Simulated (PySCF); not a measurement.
**C3H7Ga: core binding energies at several levels of theory**

How much do the core binding energies of C3H7Ga (`C=C[CH2][GaH2]`) depend on the level of theory, and what does each level cost?

Computed with PySCF 2.14.0, with density-fitted response routines of our own, on a single molecule in the gas phase. Atoms are numbered from 0 throughout.

### 1 The molecule as given

11 atoms, charge 0, multiplicity 1; geometry from: GFN2-xTB. The atoms were then displaced at random by about 0.01 Å, so the start is not that level's minimum.

Bonds of the start (Å): C0–C1 1.30, C1–C2 1.48, C2–Ga3 2.10, C0–H4 1.10, C0–H5 1.11, C1–H6 1.08, C2–H7 1.08, C2–H8 1.10, Ga3–H9 1.58, Ga3–H10 1.56.

### 2 Optimising the geometry at PBE0-D3(BJ)/def2-SVP

The job: settings as JSON, then the geometry in Å.

```
{"job": {"xc": "PBE0", "basis": "def2-SVP", "d3": "d3bj", "grid": 1, "shake": 0.01, "kind": "geom"}, "charge": 0, "multiplicity": 1}
C     -1.369580     0.927060     0.203220
C     -0.903490    -0.152500     0.751920
C      0.034960    -1.055340     0.047030
Ga     1.813540     0.051370    -0.135660
H     -1.147640     1.205950    -0.833580
H     -2.089440     1.599120     0.709500
H     -1.146000    -0.401510     1.776510
H     -0.284790    -1.286440    -0.958020
H      0.202890    -1.989170     0.611280
H      1.715720     1.609610     0.093550
H      3.211950    -0.533980    -0.496480
```

Started as:

```sh
$ OMP_NUM_THREADS=1 python probes_run.py task.json out
```

The driver reads the jobs from task.json and runs them one after another.

The program printed:

```text
step   0  E = -2042.59679212  max force = 0.051295
step   1  E = -2042.60428239  max force = 0.011054
step   2  E = -2042.60562304  max force = 0.007042
step   3  E = -2042.60565464  max force = 0.008134
step   4  E = -2042.60625690  max force = 0.003272
step   5  E = -2042.60646800  max force = 0.001018
step   6  E = -2042.60675546  max force = 0.002086
step   7  E = -2042.60709147  max force = 0.003915
step   8  E = -2042.60734108  max force = 0.004280
step   9  E = -2042.60752675  max force = 0.002257
step  10  E = -2042.60764628  max force = 0.000775
step  11  E = -2042.60766366  max force = 0.000753
step  12  E = -2042.60769193  max force = 0.000377
step  13  E = -2042.60771522  max force = 0.000397
step  14  E = -2042.60778793  max force = 0.001579
step  15  E = -2042.60787689  max force = 0.003327
step  16  E = -2042.60798482  max force = 0.002935
step  17  E = -2042.60819098  max force = 0.001623
step  18  E = -2042.60830357  max force = 0.001696
step  19  E = -2042.60851646  max force = 0.001574
step  20  E = -2042.60935456  max force = 0.004736
step  21  E = -2042.60807324  max force = 0.018331
step  22  E = -2042.60969509  max force = 0.010892
step  23  E = -2042.60928889  max force = 0.004652
step  24  E = -2042.61042959  max force = 0.003776
step  25  E = -2042.61130632  max force = 0.003492
step  26  E = -2042.61173203  max force = 0.005819
step  27  E = -2042.61161944  max force = 0.003205
step  28  E = -2042.61204872  max force = 0.001302
step  29  E = -2042.61216690  max force = 0.002933
step  30  E = -2042.61223392  max force = 0.000879
step  31  E = -2042.61227410  max force = 0.000597
step  32  E = -2042.61228791  max force = 0.000747
step  33  E = -2042.61229196  max force = 0.000240
optimisation converged
```

Run time: 97 s. Hardware: 1 thread of Intel Xeon 6975P-C, shared host; peak memory 0.48 GiB.

The steps of the relaxation: (not every step is listed)

```tsv
step	energy from step 0 (eV)	largest force component (eV/Å)
0	0.0000	2.6377
1	-0.2038	0.5684
2	-0.2403	0.3621
3	-0.2412	0.4183
4	-0.2575	0.1683
5	-0.2633	0.0523
6	-0.2711	0.1073
7	-0.2803	0.2013
8	-0.2871	0.2201
10	-0.2954	0.0399
12	-0.2966	0.0194
14	-0.2992	0.0812
16	-0.3046	0.1509
18	-0.3132	0.0872
20	-0.3418	0.2435
22	-0.3511	0.5601
24	-0.3711	0.1942
26	-0.4065	0.2992
28	-0.4152	0.0670
29	-0.4184	0.1508
30	-0.4202	0.0452
31	-0.4213	0.0307
32	-0.4217	0.0384
33	-0.4218	0.0123
```

Distances of close pairs at the start and the end, largest changes first:

```tsv
bond	before (Å)	after (Å)	change (Å)
C1–Ga3	2.866	2.320	-0.546
C2–Ga3	2.103	2.018	-0.085
C0–C1	1.298	1.359	+0.062
C2–H7	1.080	1.097	+0.017
C1–H6	1.082	1.098	+0.016
C0–H5	1.107	1.092	-0.015
Ga3–H9	1.578	1.564	-0.014
C1–C2	1.481	1.471	-0.010
```

The final coordinates are the input of the step that follows.

```tsv
at the end point	value
point group (found at 0.08 Å tolerance)	C1
rotational constants (GHz, main isotopes)	8.861, 3.611, 2.933
dipole moment (D)	0.98
```

### 3 X-ray photoelectron lines: SCAN, X2C

The job: settings as JSON, then the geometry in Å.

```
{"job": {"kind": "xps"}, "charge": 0, "multiplicity": 1}
C     -1.118682     0.938532    -0.077362
C     -0.736143    -0.133202     0.666028
C      0.048730    -1.274897     0.172610
Ga     1.481378     0.140409     0.042786
H     -1.053310     0.930982    -1.170098
H     -1.583316     1.809337     0.389863
H     -0.855872    -0.054672     1.754659
H     -0.211448    -1.622034    -0.834974
H      0.167319    -2.096024     0.885634
H      2.180872     0.652651     1.344163
H      1.718635     0.683154    -1.404010
```

Method: delta-SCF UKS SCAN, pcX-2 on the ionised atom, pcseg-1 elsewhere, spin-free X2C.

The program printed:

```text
ground state, core basis on atom 0 (C), 135 functions
  cycle   1  E = -2058.10462453  |g| = 4.54e-01
  cycle   2  E = -2058.02071677  |g| = 6.74e-01
  cycle   3  E = -2058.15881002  |g| = 7.65e-02
  cycle   4  E = -2058.16113260  |g| = 3.25e-02
  cycle   5  E = -2058.16140136  |g| = 1.52e-02
  cycle   6  E = -2058.16145861  |g| = 5.79e-03
  cycle   7  E = -2058.16146758  |g| = 1.62e-03
  cycle   8  E = -2058.16146922  |g| = 1.86e-04
  E(ground) = -2058.42328629 Eh
hole in C 1s of atom 0
  cycle   1  E = -2046.90549682  |g| = 1.51e+00
  cycle   2  E = -2045.91991832  |g| = 1.95e+00
  cycle   3  E = -2047.36552868  |g| = 4.95e-01
  cycle   4  E = -2047.41878758  |g| = 3.62e-01
  cycle   5  E = -2047.49792606  |g| = 6.68e-02
  cycle   6  E = -2047.49976946  |g| = 2.41e-02
  cycle   7  E = -2047.50006222  |g| = 9.93e-03
  cycle   8  E = -2047.50012977  |g| = 2.13e-03
  cycle   9  E = -2047.50013487  |g| = 1.09e-03
  cycle  10  E = -2047.50013863  |g| = 3.23e-04
  E(ion) = -2047.76141535 Eh   <S^2> = 0.7812   hole on atom = 1.000   binding energy = 290.124 eV
ground state, core basis on atom 1 (C), 135 functions
  cycle   1  E = -2058.16220073  |g| = 6.09e-02
  cycle   2  E = -2058.16168481  |g| = 4.99e-02
  cycle   3  E = -2058.16192112  |g| = 3.99e-02
  cycle   4  E = -2058.16237073  |g| = 7.16e-03
  cycle   5  E = -2058.16238636  |g| = 7.54e-04
  cycle   6  E = -2058.16238768  |g| = 2.10e-04
  E(ground) = -2058.42429845 Eh
hole in C 1s of atom 1
  cycle   1  E = -2046.88065676  |g| = 1.51e+00
  cycle   2  E = -2045.17329190  |g| = 2.18e+00
  cycle   3  E = -2047.27269050  |g| = 5.10e-01
  cycle   4  E = -2047.28041706  |g| = 5.13e-01
  cycle   5  E = -2047.42548038  |g| = 2.45e-01
  cycle   6  E = -2047.46072286  |g| = 5.14e-02
  cycle   7  E = -2047.46236845  |g| = 1.87e-02
  cycle   8  E = -2047.46276681  |g| = 9.26e-03
  cycle   9  E = -2047.46301379  |g| = 7.24e-03
  cycle  10  E = -2047.46321859  |g| = 4.88e-03
  cycle  11  E = -2047.46328518  |g| = 2.26e-03
  cycle  12  E = -2047.46329753  |g| = 8.31e-04
  cycle  13  E = -2047.46329924  |g| = 3.48e-04
  E(ion) = -2047.72424800 Eh   <S^2> = 0.8526   hole on atom = 1.000   binding energy = 291.163 eV
ground state, core basis on atom 2 (C), 135 functions
  cycle   1  E = -2058.16179797  |g| = 5.82e-02
  cycle   2  E = -2058.16167605  |g| = 2.89e-02
  cycle   3  E = -2058.16164717  |g| = 3.00e-02
  cycle   4  E = -2058.16187974  |g| = 6.42e-03
  cycle   5  E = -2058.16188898  |g| = 5.08e-04
  cycle   6  E = -2058.16188840  |g| = 1.29e-04
  E(ground) = -2058.42386064 Eh
hole in C 1s of atom 2
  cycle   1  E = -2046.91643173  |g| = 1.51e+00
  cycle   2  E = -2046.05909530  |g| = 1.92e+00
  cycle   3  E = -2047.39956708  |g| = 4.49e-01
  cycle   4  E = -2047.42552410  |g| = 3.61e-01
  cycle   5  E = -2047.50182328  |g| = 6.19e-02
  cycle   6  E = -2047.50332924  |g| = 2.10e-02
  cycle   7  E = -2047.50355697  |g| = 7.73e-03
  cycle   8  E = -2047.50359679  |g| = 1.69e-03
  cycle   9  E = -2047.50359999  |g| = 8.20e-04
  cycle  10  E = -2047.50359882  |g| = 3.36e-04
  E(ion) = -2047.76434315 Eh   <S^2> = 0.7693   hole on atom = 1.000   binding energy = 290.060 eV
```

Run time: 11 s. Hardware: 1 thread of Intel Xeon 6975P-C, shared host; peak memory 0.48 GiB.

Binding energies by hole, beside the orbital energy of the ground state; the difference holds orbital relaxation and, for a density functional, its self-interaction error:

```tsv
hole	stands for	environment	ΔSCF (eV)	−ε (eV)	⟨S²⟩
C1s on C0	C0	terminal =CH2 carbon	290.12	273.9	0.781
C1s on C1	C1	alkene CH	291.16 (doubtful)	274.6	0.853
C1s on C2	C2	allylic sp3 CH2 bonded to Ga	290.06	273.7	0.769
```

Doubtful: the ion did not converge, its hole moved, or its ⟨S²⟩ is well above 0.75.

### 4 X-ray photoelectron lines: B3LYP, X2C

Settings changed since step 3:

```diff
@@ -1,2 +1,2 @@
-{"job": {"kind": "xps"}, "charge": 0, "multiplicity": 1}
+{"job": {"kind": "xps", "xc": "B3LYP"}, "charge": 0, "multiplicity": 1}
 C     -1.118682     0.938532    -0.077362
```

With the program's defaults for keys left out, this is: delta-SCF UKS B3LYP, pcX-2 on the ionised atom, pcseg-1 elsewhere, spin-free X2C.

The program printed:

```text
ground state, core basis on atom 0 (C), 135 functions
  cycle   1  E = -2058.32015899  |g| = 3.81e-01
  cycle   2  E = -2058.28656340  |g| = 5.01e-01
  cycle   3  E = -2058.35976751  |g| = 4.29e-02
  cycle   4  E = -2058.36041341  |g| = 1.65e-02
  cycle   5  E = -2058.36047573  |g| = 7.32e-03
  cycle   6  E = -2058.36048882  |g| = 1.95e-03
  cycle   7  E = -2058.36049152  |g| = 4.14e-04
  E(ground) = -2058.36392409 Eh
hole in C 1s of atom 0
  cycle   1  E = -2047.10735019  |g| = 1.52e+00
  cycle   2  E = -2046.31106582  |g| = 1.89e+00
  cycle   3  E = -2047.61128325  |g| = 3.99e-01
  cycle   4  E = -2047.65092456  |g| = 2.75e-01
  cycle   5  E = -2047.69313715  |g| = 4.30e-02
  cycle   6  E = -2047.69388412  |g| = 1.35e-02
  cycle   7  E = -2047.69398276  |g| = 3.91e-03
  cycle   8  E = -2047.69399506  |g| = 1.03e-03
  cycle   9  E = -2047.69399855  |g| = 5.27e-04
  cycle  10  E = -2047.69399844  |g| = 1.65e-04
  E(ion) = -2047.69750160 Eh   <S^2> = 0.7667   hole on atom = 1.000   binding energy = 290.248 eV
ground state, core basis on atom 1 (C), 135 functions
  cycle   1  E = -2058.36109396  |g| = 4.41e-02
  cycle   2  E = -2058.36096704  |g| = 2.90e-02
  cycle   3  E = -2058.36104039  |g| = 2.28e-02
  cycle   4  E = -2058.36117421  |g| = 3.60e-03
  cycle   5  E = -2058.36117626  |g| = 3.38e-04
  E(ground) = -2058.36468553 Eh
hole in C 1s of atom 1
  cycle   1  E = -2047.08421562  |g| = 1.52e+00
  cycle   2  E = -2046.07147499  |g| = 2.00e+00
  cycle   3  E = -2047.59453651  |g| = 3.31e-01
  cycle   4  E = -2047.64741949  |g| = 1.12e-01
  cycle   5  E = -2047.65421900  |g| = 5.74e-02
  cycle   6  E = -2047.65600697  |g| = 1.48e-02
  cycle   7  E = -2047.65615786  |g| = 5.57e-03
  cycle   8  E = -2047.65620437  |g| = 2.67e-03
  cycle   9  E = -2047.65623599  |g| = 1.60e-03
  cycle  10  E = -2047.65625241  |g| = 6.59e-04
  cycle  11  E = -2047.65625420  |g| = 2.17e-04
  E(ion) = -2047.65980835 Eh   <S^2> = 0.7790   hole on atom = 1.000   binding energy = 291.295 eV
ground state, core basis on atom 2 (C), 135 functions
  cycle   1  E = -2058.36058282  |g| = 4.29e-02
  cycle   2  E = -2058.36054444  |g| = 2.04e-02
  cycle   3  E = -2058.36056846  |g| = 1.72e-02
  cycle   4  E = -2058.36064203  |g| = 2.57e-03
  cycle   5  E = -2058.36064333  |g| = 2.88e-04
  E(ground) = -2058.36421985 Eh
hole in C 1s of atom 2
  cycle   1  E = -2047.12087024  |g| = 1.52e+00
  cycle   2  E = -2046.43407635  |g| = 1.85e+00
  cycle   3  E = -2047.64172165  |g| = 3.45e-01
  cycle   4  E = -2047.66432569  |g| = 2.54e-01
  cycle   5  E = -2047.69901484  |g| = 3.61e-02
  cycle   6  E = -2047.69955425  |g| = 1.08e-02
  cycle   7  E = -2047.69962225  |g| = 2.24e-03
  cycle   8  E = -2047.69962592  |g| = 6.43e-04
  cycle   9  E = -2047.69962648  |g| = 2.52e-04
  E(ion) = -2047.70313166 Eh   <S^2> = 0.7606   hole on atom = 1.000   binding energy = 290.103 eV
```

It took 13 s on 1 thread of Intel Xeon 6975P-C, shared host; peak memory 0.55 GiB.

Binding energies by hole, beside the orbital energy of the ground state; the difference holds orbital relaxation and, for a density functional, its self-interaction error:

```tsv
hole	stands for	environment	ΔSCF (eV)	−ε (eV)	⟨S²⟩
C1s on C0	C0	terminal =CH2 carbon	290.25	277.3	0.767
C1s on C1	C1	alkene CH	291.29	277.9	0.779
C1s on C2	C2	allylic sp3 CH2 bonded to Ga	290.10	276.9	0.761
```

### 5 Core-electron binding energies: PBE0, X2C

Settings changed since step 4:

```diff
@@ -1,2 +1,2 @@
-{"job": {"kind": "xps", "xc": "B3LYP"}, "charge": 0, "multiplicity": 1}
+{"job": {"kind": "xps", "xc": "PBE0"}, "charge": 0, "multiplicity": 1}
 C     -1.118682     0.938532    -0.077362
```

With the program's defaults for keys left out, this is: delta-SCF UKS PBE0, pcX-2 on the ionised atom, pcseg-1 elsewhere, spin-free X2C.

The program printed:

```text
ground state, core basis on atom 0 (C), 135 functions
  cycle   1  E = -2057.86233513  |g| = 3.29e-01
  cycle   2  E = -2057.84939315  |g| = 3.86e-01
  cycle   3  E = -2057.89203115  |g| = 3.25e-02
  cycle   4  E = -2057.89237419  |g| = 1.29e-02
  cycle   5  E = -2057.89241110  |g| = 5.52e-03
  cycle   6  E = -2057.89241889  |g| = 1.32e-03
  cycle   7  E = -2057.89242024  |g| = 3.22e-04
  E(ground) = -2057.89571770 Eh
hole in C 1s of atom 0
  cycle   1  E = -2046.65945998  |g| = 1.52e+00
  cycle   2  E = -2046.02719189  |g| = 1.77e+00
  cycle   3  E = -2047.17264143  |g| = 3.76e-01
  cycle   4  E = -2047.21593933  |g| = 2.30e-01
  cycle   5  E = -2047.24521390  |g| = 3.80e-02
  cycle   6  E = -2047.24582202  |g| = 1.07e-02
  cycle   7  E = -2047.24589117  |g| = 3.87e-03
  cycle   8  E = -2047.24590847  |g| = 1.30e-03
  cycle   9  E = -2047.24591379  |g| = 6.31e-04
  cycle  10  E = -2047.24591486  |g| = 1.89e-04
  E(ion) = -2047.24927616 Eh   <S^2> = 0.7731   hole on atom = 1.000   binding energy = 289.704 eV
ground state, core basis on atom 1 (C), 135 functions
  cycle   1  E = -2057.89367616  |g| = 6.02e-02
  cycle   2  E = -2057.89354638  |g| = 2.99e-02
  cycle   3  E = -2057.89353375  |g| = 3.01e-02
  cycle   4  E = -2057.89376895  |g| = 2.46e-03
  cycle   5  E = -2057.89377143  |g| = 3.22e-04
  E(ground) = -2057.89714207 Eh
hole in C 1s of atom 1
  cycle   1  E = -2046.63588243  |g| = 1.52e+00
  cycle   2  E = -2045.86695225  |g| = 1.86e+00
  cycle   3  E = -2047.15322550  |g| = 3.23e-01
  cycle   4  E = -2047.20129596  |g| = 1.02e-01
  cycle   5  E = -2047.20520691  |g| = 5.24e-02
  cycle   6  E = -2047.20683089  |g| = 9.84e-03
  cycle   7  E = -2047.20696202  |g| = 4.44e-03
  cycle   8  E = -2047.20705604  |g| = 2.93e-03
  cycle   9  E = -2047.20712800  |g| = 1.60e-03
  cycle  10  E = -2047.20714291  |g| = 7.68e-04
  cycle  11  E = -2047.20714533  |g| = 3.09e-04
  E(ion) = -2047.21055811 Eh   <S^2> = 0.7987   hole on atom = 1.000   binding energy = 290.797 eV
ground state, core basis on atom 2 (C), 135 functions
  cycle   1  E = -2057.89306757  |g| = 5.91e-02
  cycle   2  E = -2057.89304316  |g| = 1.97e-02
  cycle   3  E = -2057.89304739  |g| = 1.89e-02
  cycle   4  E = -2057.89313475  |g| = 1.26e-03
  cycle   5  E = -2057.89313626  |g| = 3.62e-04
  E(ground) = -2057.89657191 Eh
hole in C 1s of atom 2
  cycle   1  E = -2046.67315024  |g| = 1.52e+00
  cycle   2  E = -2046.14281047  |g| = 1.72e+00
  cycle   3  E = -2047.19925479  |g| = 3.26e-01
  cycle   4  E = -2047.22569022  |g| = 2.16e-01
  cycle   5  E = -2047.25058226  |g| = 3.13e-02
  cycle   6  E = -2047.25099743  |g| = 8.89e-03
  cycle   7  E = -2047.25104259  |g| = 2.23e-03
  cycle   8  E = -2047.25104838  |g| = 7.12e-04
  cycle   9  E = -2047.25104879  |g| = 2.41e-04
  E(ion) = -2047.25442170 Eh   <S^2> = 0.7640   hole on atom = 1.000   binding energy = 289.588 eV
```

Wall time 12 s (1 thread of Intel Xeon 6975P-C, shared host); peak memory 0.54 GiB.

The holes in one table. −ε is the ground-state orbital energy:

```tsv
hole	stands for	environment	ΔSCF (eV)	−ε (eV)	⟨S²⟩
C1s on C0	C0	terminal =CH2 carbon	289.70	278.7	0.773
C1s on C1	C1	alkene CH	290.80	279.4	0.799
C1s on C2	C2	allylic sp3 CH2 bonded to Ga	289.59	278.3	0.764
```

### 6 X-ray photoelectron lines: PBE, X2C

Settings changed since step 5:

```diff
@@ -1,2 +1,2 @@
-{"job": {"kind": "xps", "xc": "PBE0"}, "charge": 0, "multiplicity": 1}
+{"job": {"kind": "xps", "xc": "PBE"}, "charge": 0, "multiplicity": 1}
 C     -1.118682     0.938532    -0.077362
```

With the program's defaults for keys left out, this is: delta-SCF UKS PBE, pcX-2 on the ionised atom, pcseg-1 elsewhere, spin-free X2C.

The program printed:

```text
ground state, core basis on atom 0 (C), 135 functions
  cycle   1  E = -2057.77624977  |g| = 4.98e-01
  cycle   2  E = -2057.60442080  |g| = 8.74e-01
  cycle   3  E = -2057.84063693  |g| = 1.08e-01
  cycle   4  E = -2057.84506348  |g| = 5.52e-02
  cycle   5  E = -2057.84581455  |g| = 2.26e-02
  cycle   6  E = -2057.84593725  |g| = 9.59e-03
  cycle   7  E = -2057.84596709  |g| = 1.02e-03
  cycle   8  E = -2057.84596148  |g| = 2.31e-04
  E(ground) = -2057.85038228 Eh
hole in C 1s of atom 0
  cycle   1  E = -2046.62693710  |g| = 1.53e+00
  cycle   2  E = -2045.24684797  |g| = 2.19e+00
  cycle   3  E = -2047.05237843  |g| = 5.40e-01
  cycle   4  E = -2047.07225584  |g| = 4.89e-01
  cycle   5  E = -2047.21039398  |g| = 7.21e-02
  cycle   6  E = -2047.21247643  |g| = 3.56e-02
  cycle   7  E = -2047.21312800  |g| = 8.07e-03
  cycle   8  E = -2047.21316782  |g| = 1.06e-03
  cycle   9  E = -2047.21316883  |g| = 4.17e-04
  E(ion) = -2047.21766237 Eh   <S^2> = 0.7668   hole on atom = 1.000   binding energy = 289.331 eV
ground state, core basis on atom 1 (C), 135 functions
  cycle   1  E = -2057.84675516  |g| = 7.45e-02
  cycle   2  E = -2057.84624000  |g| = 4.91e-02
  cycle   3  E = -2057.84577633  |g| = 6.29e-02
  cycle   4  E = -2057.84684853  |g| = 9.38e-03
  cycle   5  E = -2057.84687388  |g| = 9.86e-04
  cycle   6  E = -2057.84687419  |g| = 1.98e-04
  E(ground) = -2057.85139057 Eh
hole in C 1s of atom 1
  cycle   1  E = -2046.60445220  |g| = 1.53e+00
  cycle   2  E = -2044.37052413  |g| = 2.40e+00
  cycle   3  E = -2046.91299068  |g| = 5.90e-01
  cycle   4  E = -2046.89771402  |g| = 6.54e-01
  cycle   5  E = -2047.12329696  |g| = 2.96e-01
  cycle   6  E = -2047.17348799  |g| = 7.78e-02
  cycle   7  E = -2047.17653166  |g| = 2.57e-02
  cycle   8  E = -2047.17684435  |g| = 3.90e-03
  cycle   9  E = -2047.17685429  |g| = 1.51e-03
  cycle  10  E = -2047.17686060  |g| = 6.37e-04
  cycle  11  E = -2047.17685972  |g| = 3.21e-04
  E(ion) = -2047.18141920 Eh   <S^2> = 0.7720   hole on atom = 1.000   binding energy = 290.345 eV
ground state, core basis on atom 2 (C), 135 functions
  cycle   1  E = -2057.84613746  |g| = 7.32e-02
  cycle   2  E = -2057.84596839  |g| = 3.18e-02
  cycle   3  E = -2057.84581102  |g| = 4.00e-02
  cycle   4  E = -2057.84621276  |g| = 5.27e-03
  cycle   5  E = -2057.84622198  |g| = 8.88e-04
  cycle   6  E = -2057.84622157  |g| = 9.86e-05
  E(ground) = -2057.85082293 Eh
hole in C 1s of atom 2
  cycle   1  E = -2046.63676767  |g| = 1.53e+00
  cycle   2  E = -2045.40329821  |g| = 2.16e+00
  cycle   3  E = -2047.08297860  |g| = 5.01e-01
  cycle   4  E = -2047.08364094  |g| = 4.75e-01
  cycle   5  E = -2047.21337623  |g| = 7.21e-02
  cycle   6  E = -2047.21543353  |g| = 2.71e-02
  cycle   7  E = -2047.21583590  |g| = 5.57e-03
  cycle   8  E = -2047.21585220  |g| = 1.06e-03
  cycle   9  E = -2047.21585444  |g| = 3.03e-04
  E(ion) = -2047.22036850 Eh   <S^2> = 0.7614   hole on atom = 1.000   binding energy = 289.269 eV
```

It took 6.8 s on 1 thread of Intel Xeon 6975P-C, shared host; peak memory 0.54 GiB.

Binding energies by hole, beside the orbital energy of the ground state; the difference holds orbital relaxation and, for a density functional, its self-interaction error:

```tsv
hole	stands for	environment	ΔSCF (eV)	−ε (eV)	⟨S²⟩
C1s on C0	C0	terminal =CH2 carbon	289.33	269.4	0.767
C1s on C1	C1	alkene CH	290.34	270.0	0.772
C1s on C2	C2	allylic sp3 CH2 bonded to Ga	289.27	269.1	0.761
```

(Continued in part 2 of 2.)
